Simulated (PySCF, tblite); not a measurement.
**C2H10GeSSi3: geometry, infrared bands and NMR shifts**

What infrared bands and NMR shifts should C2H10GeSSi3 (`C=C[Si@@H]1[SiH2][GeH2][SiH2]S1`) show?

The runs use tblite 0.8.0 and PySCF 2.14.0, with density-fitted response routines of our own; the level of theory stands in each step. All values are computed, except where a source is named. Atoms count from 0, in the outputs and in this text.

**1. The molecule as given**

17 atoms, charge 0, multiplicity 1; geometry from: force field or distance geometry start.

Bonds of the start (Å): C0–C1 1.34, C1–Si2 1.85, Si2–Si3 2.21, Si3–Ge4 2.29, Ge4–Si5 2.32, Si5–S6 2.15, S6–Si2 2.16, C0–H7 1.08, C0–H8 1.09, C1–H9 1.08, Si2–H10 1.48, Si3–H11 1.47, Si3–H12 1.49, Ge4–H13 1.54, Ge4–H14 1.55, Si5–H15 1.48, Si5–H16 1.47.

**2. Relaxing the molecule with GFN2-xTB**

What the job is given:

```
{"job": {"kind": "relax", "xc": "GFN2-xTB", "basis": "xTB"}, "charge": 0, "multiplicity": 1}
C     -2.607300    -0.173800     1.318800
C     -1.967700     0.363100     0.275500
Si    -0.861800    -0.681200    -0.783400
Si     0.777700    -1.532700     0.432900
Ge     2.337200     0.140100     0.414500
Si     1.267100     1.646400    -0.983900
S     -0.002900     0.555000    -2.337700
H     -2.516900    -1.220900     1.564800
H     -3.246900     0.451800     1.938000
H     -2.074300     1.413900     0.066600
H     -1.668100    -1.760600    -1.389600
H      1.319600    -2.742100    -0.210300
H      0.318700    -1.820000     1.821100
H      2.561500     0.744900     1.814800
H      3.652200    -0.351800    -0.234900
H      0.441700     2.547700    -0.152100
H      2.263100     2.432300    -1.732900
```

Launch:

```console
$ OMP_NUM_THREADS=1 python probes_run.py task.json out
```

This one command runs all jobs of the session in turn.

The program printed:

```text
step      E/eV     max force
  0    -536.71308    2.261
  1    -536.83491    0.934
  2    -536.88924    0.658
  3    -536.92309    0.594
  4    -537.00260    0.778
  5    -537.04688    0.647
  6    -537.07711    0.460
  7    -537.10090    0.444
  8    -537.12526    0.488
  9    -537.14438    0.394
 10    -537.15572    0.231
 11    -537.16227    0.256
 12    -537.16806    0.221
 13    -537.17373    0.215
 14    -537.17883    0.212
 15    -537.18289    0.140
 16    -537.18573    0.145
 17    -537.18739    0.081
 18    -537.18843    0.090
 19    -537.18945    0.085
 20    -537.19068    0.118
 21    -537.19200    0.126
 22    -537.19320    0.090
 23    -537.19419    0.067
 24    -537.19499    0.075
 25    -537.19563    0.072
 26    -537.19614    0.053
 27    -537.19657    0.047
 28    -537.19703    0.055
 29    -537.19750    0.059
 30    -537.19794    0.056
 31    -537.19837    0.057
 32    -537.19889    0.064
 33    -537.19960    0.077
 34    -537.20044    0.087
 35    -537.20116    0.074
 36    -537.20163    0.052
 37    -537.20198    0.049
 38    -537.20235    0.049
 39    -537.20280    0.052
 40    -537.20329    0.057
 41    -537.20376    0.061
 42    -537.20422    0.057
 43    -537.20467    0.062
 44    -537.20510    0.059
 45    -537.20552    0.056
 46    -537.20601    0.060
 47    -537.20666    0.078
 48    -537.20748    0.098
 49    -537.20833    0.084
 50    -537.20899    0.052
 51    -537.20948    0.055
 52    -537.20997    0.061
 53    -537.21056    0.079
 54    -537.21128    0.084
 55    -537.21203    0.071
 56    -537.21264    0.049
 57    -537.21309    0.043
 58    -537.21347    0.057
 59    -537.21384    0.063
 60    -537.21418    0.054
 61    -537.21449    0.038
 62    -537.21475    0.072
 63    -537.21510    0.052
 64    -537.21553    0.046
 65    -537.21605    0.037
 66    -537.21620    0.028
 67    -537.21630    0.023
 68    -537.21636    0.021
 69    -537.21644    0.020
 70    -537.21650    0.020
 71    -537.21657    0.029
 72    -537.21664    0.034
 73    -537.21674    0.033
 74    -537.21686    0.038
 75    -537.21700    0.033
 76    -537.21710    0.025
 77    -537.21718    0.021
 78    -537.21726    0.027
 79    -537.21739    0.035
 80    -537.21757    0.036
 81    -537.21774    0.028
 82    -537.21786    0.028
 83    -537.21794    0.026
 84    -537.21802    0.026
 85    -537.21812    0.028
 86    -537.21824    0.026
 87    -537.21831    0.020
 88    -537.21838    0.023
 89    -537.21847    0.028
 90    -537.21861    0.043
 91    -537.21879    0.047
 92    -537.21895    0.032
 93    -537.21901    0.011
 94    -537.21903    0.007
```

Step by step: (not every step is listed)

```csv
step,energy from step 0 (eV),largest force (eV/Å)
0,0.0000,2.2608
1,-0.1218,0.9341
2,-0.1762,0.6580
3,-0.2100,0.5935
4,-0.2895,0.7777
5,-0.3338,0.6470
6,-0.3640,0.4598
7,-0.3878,0.4436
8,-0.4122,0.4879
16,-0.4727,0.1450
24,-0.4819,0.0749
32,-0.4858,0.0636
40,-0.4902,0.0566
48,-0.4944,0.0984
56,-0.4996,0.0489
64,-0.5024,0.0464
72,-0.5036,0.0340
80,-0.5045,0.0361
88,-0.5053,0.0231
89,-0.5054,0.0279
90,-0.5055,0.0431
91,-0.5057,0.0470
92,-0.5059,0.0317
93,-0.5059,0.0110
94,-0.5059,0.0067
```

Distances of close pairs at the start and the end, largest changes first:

```csv
bond,before (Å),after (Å),change (Å)
Si2–Si3,2.212,2.337,+0.126
Si3–Ge4,2.287,2.362,+0.074
Ge4–H14,1.547,1.512,-0.035
C1–Si2,1.853,1.888,+0.035
Ge4–Si5,2.317,2.349,+0.032
Ge4–H13,1.542,1.513,-0.029
Si3–H12,1.490,1.466,-0.024
Si2–S6,2.164,2.187,+0.024
```

The next job starts from the end point, and lists it.

**3. Infrared spectrum with GFN2-xTB**

What the job is given:

```
{"job": {"kind": "ir", "xc": "GFN2-xTB", "basis": "xTB"}, "charge": 0, "multiplicity": 1}
C     -2.721270    -0.288094     1.439639
C     -2.254801     0.207425     0.304462
Si    -0.963423    -0.653685    -0.770987
Si     0.774241    -1.593377     0.478380
Ge     2.374870     0.141902     0.417412
Si     1.538823     1.776589    -1.048178
S     -0.135468     0.894452    -2.075637
H     -2.379507    -1.235174     1.826989
H     -3.467399     0.218333     2.032831
H     -2.632566     1.164246    -0.037714
H     -1.641911    -1.484019    -1.766760
H      1.284396    -2.836483    -0.108377
H      0.337911    -1.918823     1.839984
H      2.659009     0.761124     1.767840
H      3.770530    -0.283581     0.022477
H      1.032812     2.964379    -0.361599
H      2.416755     2.176817    -2.138696
```

The program printed:

```text
mode    cm-1     km/mol
  1      11.6      0.21
  2      33.5      0.17
  3      39.0      2.65
  4      97.4      0.83
  5     131.9      8.08
  6     157.5      3.71
  7     191.8      4.23
  8     258.5     22.08
  9     304.0      0.33
 10     334.4      1.94
 11     350.2      0.35
 12     356.9     24.64
 13     382.1      3.07
 14     394.8     22.68
 15     426.8     33.13
 16     458.9     16.10
 17     471.4      2.97
 18     499.7      2.73
 19     525.9    305.41
 20     561.2     21.23
 21     588.7      7.86
 22     600.2    367.59
 23     617.0     24.57
 24     650.8    207.94
 25     691.2    413.36
 26     712.0     65.10
 27     777.6    213.25
 28     789.5    231.34
 29     882.5    264.94
 30     917.8     10.95
 31    1004.1      8.40
 32    1022.3     14.55
 33    1257.8      1.90
 34    1418.3      4.12
 35    1661.7     10.59
 36    1866.8    381.14
 37    1933.3    429.55
 38    2207.0    214.48
 39    2210.5    225.93
 40    2232.7    241.13
 41    2245.3    349.94
 42    2304.8    239.80
 43    3024.5     17.24
 44    3075.3     29.20
 45    3095.0     45.10
```

Which atoms move in the most intense modes:

```csv
cm⁻¹,km/mol,atoms
526,305.4,"S6 27 %, Si5 12 %, H13 10 %"
600,367.6,"H10 31 %, H14 25 %, H13 12 %"
691,413.4,"H16 31 %, H15 29 %, H10 15 %"
882,264.9,"H13 48 %, H14 48 %"
1867,381.1,"H13 52 %, H14 47 %"
1933,429.6,"H14 52 %, H13 46 %"
2233,241.1,H10 90 %
2245,349.9,H15 94 %
```

**4. Shielding tensors: PBE0/pcSseg-1**

Settings changed since step 3:

```diff
@@ -1,2 +1,2 @@
-{"job": {"kind": "ir", "xc": "GFN2-xTB", "basis": "xTB"}, "charge": 0, "multiplicity": 1}
+{"job": {"kind": "nmr", "xc": "PBE0", "basis": "pcSseg-1"}, "charge": 0, "multiplicity": 1}
 C     -2.721270    -0.288094     1.439639
```

With the program's defaults for keys left out, this is: GIAO PBE0/pcSseg-1 NMR shielding, non-relativistic, gas phase.

The program printed:

```text
coarse grid: 68048 points
cycle   1  E = -3424.7276777174  dE = -1.793e-01  |g| = 8.995e-01  |ddm| = 4.039e+00
cycle   2  E = -3424.6969085653  dE =  3.077e-02  |g| = 9.126e-01  |ddm| = 1.295e+00
cycle   3  E = -3424.8004656517  dE = -1.036e-01  |g| = 9.952e-02  |ddm| = 9.008e-01
cycle   4  E = -3424.8023613632  dE = -1.896e-03  |g| = 3.687e-02  |ddm| = 1.764e-01
cycle   5  E = -3424.8027385939  dE = -3.772e-04  |g| = 1.038e-02  |ddm| = 5.080e-02
cycle   6  E = -3424.8027649262  dE = -2.633e-05  |g| = 3.025e-03  |ddm| = 1.243e-02
cycle   7  E = -3424.8027675236  dE = -2.597e-06  |g| = 7.651e-04  |ddm| = 4.833e-03
final grid: 136704 points
cycle   8  E = -3424.8027794636  dE =  6.769e-08  |g| = 1.016e-03  |ddm| = 2.784e-03
cycle   9  E = -3424.8027791462  dE =  3.175e-07  |g| = 1.503e-03  |ddm| = 2.909e-03
cycle  10  E = -3424.8027797443  dE = -5.981e-07  |g| = 1.836e-04  |ddm| = 1.644e-03
cycle  11  E = -3424.8027797533  dE = -9.094e-09  |g| = 2.794e-05  |ddm| = 1.872e-04
cycle  12  E = -3424.8027797535  dE = -1.546e-10  |g| = 2.774e-06  |ddm| = 3.199e-05
converged SCF energy = -3424.8027797535

GIAO shielding tensors (ppm)
atom      isotropic    diamagn.    paramagn.     s11        s22        s33       span
  0 C       43.847     254.146    -210.299    -80.536     45.817    166.260    246.796
  1 C       38.339     262.317    -223.979    -75.492     38.164    152.344    227.835
  2 Si     356.993     880.430    -523.437    271.004    380.767    419.207    148.203
  3 Si     462.658     881.628    -418.971    450.422    460.206    477.346     26.923
  4 Ge    1701.440    2760.842   -1059.402   1608.046   1706.757   1789.517    181.471
  5 Si     386.493     879.716    -493.224    321.277    386.199    452.001    130.724
  6 S      750.888    1060.160    -309.272    669.978    717.320    865.366    195.388
  7 H       25.818      32.071      -6.253     21.351     24.935     31.167      9.815
  8 H       25.295      28.355      -3.059     22.025     24.503     29.358      7.333
  9 H       25.178      31.572      -6.394     21.795     24.085     29.653      7.858
 10 H       26.064      29.152      -3.088     21.957     24.130     32.106     10.149
 11 H       28.232      29.289      -1.057     23.784     25.064     35.849     12.065
 12 H       28.181      30.100      -1.920     23.898     25.481     35.163     11.265
 13 H       28.212      30.708      -2.496     21.342     21.950     41.345     20.004
 14 H       28.194      30.030      -1.836     20.967     22.003     41.612     20.645
 15 H       26.703      28.707      -2.004     21.616     24.605     33.888     12.272
 16 H       26.590      28.305      -1.715     21.746     24.500     33.525     11.779
```

Run time: 60 s. Hardware: 1 thread of Arm Neoverse V1, shared host; peak memory 1 GiB.

The references, computed at this level on geometries of the same kind, shield at (ppm): 1H TMS 31.72, 13C TMS 186.9, 29Si TMS 349.2, 33S CS2 504, 73Ge GeMe4 1331. Their shielding less the atom's gives the shift. The references are single molecules in the gas phase.

```csv
atoms,environment,σ (ppm),δ (ppm)
C1,alkene CH,38.3,148.6
C0,terminal =CH2 carbon,43.8,143.1
H9,hydrogen on an alkene CH,25.18,6.54
H8,hydrogen on a terminal =CH2 carbon,25.30,6.42
H7,hydrogen on a terminal =CH2 carbon,25.82,5.90
H10,"hydrogen on a silicon bonded to C, S, Si, in a 5-membered ring",26.06,5.65
H16,"hydrogen on a silicon bonded to Ge, S, in a 5-membered ring",26.59,5.13
H15,"hydrogen on a silicon bonded to Ge, S, in a 5-membered ring",26.70,5.01
H12,"hydrogen on a silicon bonded to Ge, Si, in a 5-membered ring",28.18,3.54
H14,"hydrogen on a germanium bonded to 2 Si, in a 5-membered ring",28.19,3.52
H13,"hydrogen on a germanium bonded to 2 Si, in a 5-membered ring",28.21,3.50
H11,"hydrogen on a silicon bonded to Ge, Si, in a 5-membered ring",28.23,3.48
Si2,"silicon bonded to C, S, Si, H, in a 5-membered ring",357.0,-7.8
Si5,"silicon bonded to Ge, S, 2 H, in a 5-membered ring",386.5,-37.3
Si3,"silicon bonded to Ge, Si, 2 H, in a 5-membered ring",462.7,-113.5
Ge4,"germanium bonded to 2 Si, 2 H, in a 5-membered ring",1701,-370
S6,"sulfur bonded to 2 Si, in a 5-membered ring",751,-247
```

Charges from the same density, by scheme (e):

```csv
atoms,Mulliken,IAO,Hirshfeld,ESP fit
C0,-0.15,-0.28,-0.08,-0.47
C1,-0.46,-0.42,-0.14,-0.06
Si2,0.46,0.55,0.25,0.17
Si3,0.26,0.17,0.16,0.20
Ge4,-0.48,0.06,0.14,-0.08
Si5,0.56,0.43,0.22,0.36
S6,-0.54,-0.43,-0.19,-0.37
```

Mayer bond orders: C0–C1 1.99, C1–Si2 0.86, Si2–Si3 0.86, Si3–Ge4 0.87, Ge4–Si5 0.85, Si5–S6 0.92, S6–Si2 0.94.

Ring of atoms Si2, Si3, Ge4, Si5, S6: NICS(0) -4.4, NICS(1) -3.6, NICS(1)zz 0.0 ppm (means of both faces).

The fields below are evaluated on a grid from the run's orbitals.

Frontier orbitals at PBE0/pcSseg-1, with the share of their density that lies nearest to each atom:

```csv
orbital,energy (eV),lies on
HOMO,-7.11,S6 71 %; H15 6 %
LUMO,-1.08,"C0, C1 about 11 % each; Si2, Si3 about 11 % each; Ge4 10 %"
```

ELF in a plane through or near 5 of the atoms.

Values, 10 rows by 14 columns:
```
0.00 0.00 0.00 0.00 0.00 0.00 0.00 0.00 0.00 0.00 0.00 0.00 0.00 0.00
0.00 0.00 0.00 0.00 0.00 0.00 0.00 0.00 0.00 0.00 0.00 0.00 0.00 0.00
0.00 0.00 0.14 0.39 0.18 0.19 0.04 0.10 0.01 0.71 0.16 0.00 0.00 0.00
0.00 0.00 0.76 0.97 0.17 0.10 0.26 0.13 0.49 1.00 0.71 0.02 0.00 0.00
0.00 0.00 0.03 0.34 0.20 0.25 0.12 0.11 0.66 0.47 0.78 0.32 0.04 0.00
0.00 0.00 0.11 0.37 0.20 0.22 0.25 0.33 0.21 0.28 0.70 0.34 0.04 0.00
0.00 0.00 0.98 1.00 0.22 0.23 0.60 0.25 0.15 0.18 1.00 0.58 0.00 0.00
0.00 0.00 0.65 0.95 0.26 0.40 0.39 0.99 0.99 0.03 0.01 0.00 0.00 0.00
0.00 0.00 0.00 0.00 0.01 0.01 0.06 0.47 0.60 0.01 0.00 0.00 0.00 0.00
0.00 0.00 0.00 0.00 0.00 0.00 0.00 0.00 0.00 0.00 0.00 0.00 0.00 0.00
```
The map spans 12.6 Å across and 10.5 Å up, centred on the molecule. Atoms in the plane (x, y in Å): C1 (2.1, 0.9), Si5 (-2.2, 1.5), H9 (2.1, 1.9), H12 (0.6, -2.5), H14 (-3.5, -1.5).

log10 of the density (e/Å³) in the same plane.

Ten even steps from ' ' (-4.0) to '@' (1.8):
```
                                                        
                                                        
          ......::::::::......                          
      ....::::::--------::::::............              
      ..::----==========------::::--------..            
    ..::--==++++++++++++======--==++++++==--::..        
    ..::--++++**####**++++======++**##**++----::..      
    ..::--==++**%%@@##++++======++**##****====--::      
      ::--==++++******++======++**##%%##**++==--::..    
      ::----==++******++======++****######**++==--..    
    ..::--==++**####**++++++++++++++********++==--..    
    ..--==++****%%@@##****++++++====++****++==--::      
    ..--==**##**####********++++======++**++==--..      
    ..--==++****++++++**********++==--======--::..      
      ::--============++++****##++==--::::::..          
      ..::::----------====++++++==--::....              
          ....::::::::------====--::::..                
                ......::::::::::::::..                  
                        ..........                      
                                                        
```
The map spans 12.6 Å across and 10.5 Å up, centred on the molecule. Atoms in the plane (x, y in Å): C1 (2.1, 0.9), Si5 (-2.2, 1.5), H9 (2.1, 1.9), H12 (0.6, -2.5), H14 (-3.5, -1.5).

On the surface of density 0.002 e/bohr³ the electrostatic potential runs from -1.00 V near S6 to 1.27 V near H7.

**5. Outcome**

| quantity | value |
| --- | --- |
| strongest single infrared mode (GFN2-xTB) | 1933 cm⁻¹, 430 km/mol |
| zero-point energy (GFN2-xTB) | 62.6 kcal/mol |
| 13C shifts against TMS (PBE0/pcSseg-1) | 148.6, 143.1 ppm |
| 1H shifts against TMS (PBE0/pcSseg-1) | 6.54, 6.42, 5.90, 5.65, 5.13, 5.01, 3.54, 3.52, 3.50, 3.48 ppm |
| 29Si shifts against TMS (PBE0/pcSseg-1) | -7.8, -37.3, -113.5 ppm |
| 73Ge shifts against GeMe4 (PBE0/pcSseg-1) | -370 ppm |
| 33S shifts against CS2 (PBE0/pcSseg-1) | -247 ppm |
| surface potential, least and greatest | -1.00 V and 1.27 V |

**Reading.** The optimisation took 94 steps and gained 0.506 eV; among the close pairs (by a distance rule), Si2–Si3 changed most, from 2.212 to 2.337 Å. All 45 modes are real, so the xTB geometry is a minimum. The strongest single mode, at 1933 cm⁻¹, moves mainly H14 and H13. Unscaled tight-binding wavenumbers are off by several per cent, some by more. Its intensities can rank the bands wrongly. C1 (alkene CH) lies farthest downfield among carbon, at 148.6 ppm; an sp2 carbon of a C=C bond. H9 (hydrogen on an alkene CH) lies farthest downfield among hydrogen, at 6.54 ppm; olefinic region. At PBE0/pcSseg-1: The largest span, 247 ppm, is at C0, where the paramagnetic term is -210 ppm. By nearest atom (PBE0/pcSseg-1), the HOMO sits on S6 71 %; H15 6 % and the LUMO on C0, C1 about 11 % each; Si2, Si3 about 11 % each. Spin-orbit coupling is left out, which matters for shieldings and couplings at and beside the heavy atoms.
